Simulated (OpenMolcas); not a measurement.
# C8H8O (SMILES Oc1ccc(C=C)cc1), step by step

We compute the energy (HF/ANO-RCC-MB), then the energy (CASSCF(2,2)/ANO-RCC-VDZ), then an energy scan (CASPT2(2,2)/ANO-RCC-VDZ), then an energy scan (SC-NEVPT2(2,2)/ANO-RCC-VDZ), then an energy scan (MC-PDFT[tPBE](2,2)/ANO-RCC-VDZ) of C8H8O. 

The calculation is run with OpenMolcas 26.06.

## 1. The system as given

C8H8O: 17 atoms, total charge 0, spin state singlet. As SMILES, `Oc1ccc(C=C)cc1`. The coordinates come from a PBE0-D4/def2-TZVP relaxation. This is one conformer, not always the lowest.

Some bond lengths: O1–C2 1.355 Å, C2–C3 1.392 Å, C3–C4 1.381 Å, C4–C5 1.396 Å, C5–C6 1.461 Å, C6–C7 1.331 Å, C5–C8 1.396 Å, C2–C9 1.388 Å, C8–C9 1.382 Å, O1–H10 0.961 Å, C3–H11 1.086 Å, C4–H12 1.084 Å, C6–H13 1.088 Å, C7–H14 1.084 Å, C7–H15 1.083 Å, C8–H16 1.085 Å. Some angles: O1–C2–C3 122.5°, O1–C2–C9 117.9°, C3–C2–C9 119.6°, C2–C3–C4 120.2°, C3–C4–C5 121.3°, C4–C5–C6 123.3°, C4–C5–C8 117.4°, C6–C5–C8 119.3°, C5–C6–C7 127.6°, C5–C8–C9 122.0°.

## 2. A single-point energy at HF/ANO-RCC-MB (DKH2) (run 1)

File mol.xyz:

```xyz
17

O      2.804890    -0.793520     1.888500
C      1.685650    -0.477460     1.193700
C      1.650930    -0.452120    -0.197940
C      0.483310    -0.123120    -0.857410
C     -0.682120     0.189730    -0.156160
C     -1.940340     0.543240    -0.808620
C     -2.182260     0.624140    -2.114990
C     -0.621420     0.157410     1.238140
C      0.539340    -0.169810     1.913030
H      3.518460    -0.983320     1.273120
H      2.545830    -0.692150    -0.765140
H      0.482320    -0.110540    -1.941030
H     -2.757200     0.760770    -0.123600
H     -1.424410     0.423120    -2.864100
H     -3.163630     0.898570    -2.480830
H     -1.513500     0.396650     1.807940
H      0.574140    -0.191570     2.995380
```

File step1.inp:

```
* C8H8O Hartree-Fock
>>> EXPORT MOLCAS_PRINT=2

&GATEWAY
 Coord
 mol.xyz
 Basis
 ANO-RCC-MB
 Group
 NoSym

&SEWARD

&SCF
 PrOrbitals
 0

&LOCALISATION
 Occupied
 Freeze
 Pipek-Mezey

&LOCALISATION
 FileOrb
 $Project.LocOrb
 Virtual
 Pipek-Mezey
```

Run with:

```
$ export MOLCAS_MEM=1860
$ pymolcas step1.inp > step1.log
```

The program printed (excerpt; [...] marks lines left out):

```text
--- Start Module: gateway ---
[...]
--- Stop Module: gateway /rc=_RC_ALL_IS_WELL_ ---
[...]
      Basis functions           53
[...]
       Convergence after  11 Iterations
[...]
::    Total SCF energy                               -382.1742803247
[...]
      Total spin, S                                     0.0000000000
[...]
      Total electronic charge=   64.000000
      Total            charge=   -0.000000
[...]
      Dipole Moment (debye):
      Origin of the operator (angstrom)=    0.2525   -0.0723    0.2550
                   X=  3.7140E-01               Y= -8.6912E-02               Z= -1.4152E+00           Total=  1.4657E+00
      Quadrupole Moment (debye*angstrom):
[...]
--- Start Module: localisation ---
[...]
--- Stop Module: localisation /rc=_RC_ALL_IS_WELL_ ---
--- Start Module: localisation ---
[...]
--- Stop Module: localisation /rc=_RC_ALL_IS_WELL_ ---
[...]
```

Wall time 20 s (1 thread of AMD EPYC 7R43 (Zen 3), shared host); peak memory 0.41 GiB.

## 3. A single-point energy at CASSCF(2,2)/ANO-RCC-VDZ (DKH2, RICD fitting) (run 2)

mol.xyz is that of step 2.

File step2.inp:

```
&GATEWAY
Coord=mol.xyz
Basis=ANO-RCC-MB
Group=NoSym
&SEWARD
&RASSCF
FileOrb=$CurrDir/step1.LocOrb
Alter=2
1 28 32
1 33 50
Spin=1
Nactel=2 0 0
Inactive=31
Ras2=2
OrbListing=Nothing
>>> COPY $Project.RunFile RUNFIL1
>>> COPY $Project.RasOrb INPORB
&GATEWAY
Coord=mol.xyz
Basis=ANO-RCC-VDZ
Group=NoSym
RICD
&SEWARD
>>> COPY $Project.RunFile RUNFIL2
&EXPBAS
&RASSCF
FileOrb=$Project.ExpOrb
Spin=1
Nactel=2 0 0
Inactive=31
Ras2=2
OrbListing=Nothing
OrbAppear=Compact
```

Run with:

```
$ export MOLCAS_MEM=1860
$ pymolcas step2.inp > step2.log
```

The program printed (excerpt; [...] marks lines left out):

```text
--- Start Module: gateway ---
[...]
      Basis functions           53
[...]
      Number of active orbitals                  2
[...]
      Spin quantum number                      0.0
[...]
      Active orbitals                            2
[...]
      Number of CSFs                             3
[...]
      Number of root(s) required                 1
[...]
      Convergence after 10 iterations
[...]
      printout of CI-coefficients larger than  0.05 for root  1
      energy=    -382.185860
      conf/sym  11     Coeff  Weight
             1  20   0.99687 0.99374
             3  02  -0.07910 0.00626
      Natural orbitals and occupation numbers for root  1
      sym 1:   1.987487   0.012513
      ************************************************************************************************************************
      *                                                    Final results                                                     *
[...]
::    RASSCF root number  1 Total energy:   -382.18586044
[...]
      Basis functions           97
[...]
      Convergence after 10 iterations
[...]
::    RASSCF root number  1 Total energy:   -382.56415007
[...]
      Total electronic charge=   64.000000
      Total            charge=   -0.000000
[...]
```

Run time: 30 s. Hardware: 1 thread of AMD EPYC 7R43 (Zen 3), shared host; peak memory 0.41 GiB.

[end of part 1 of 4]
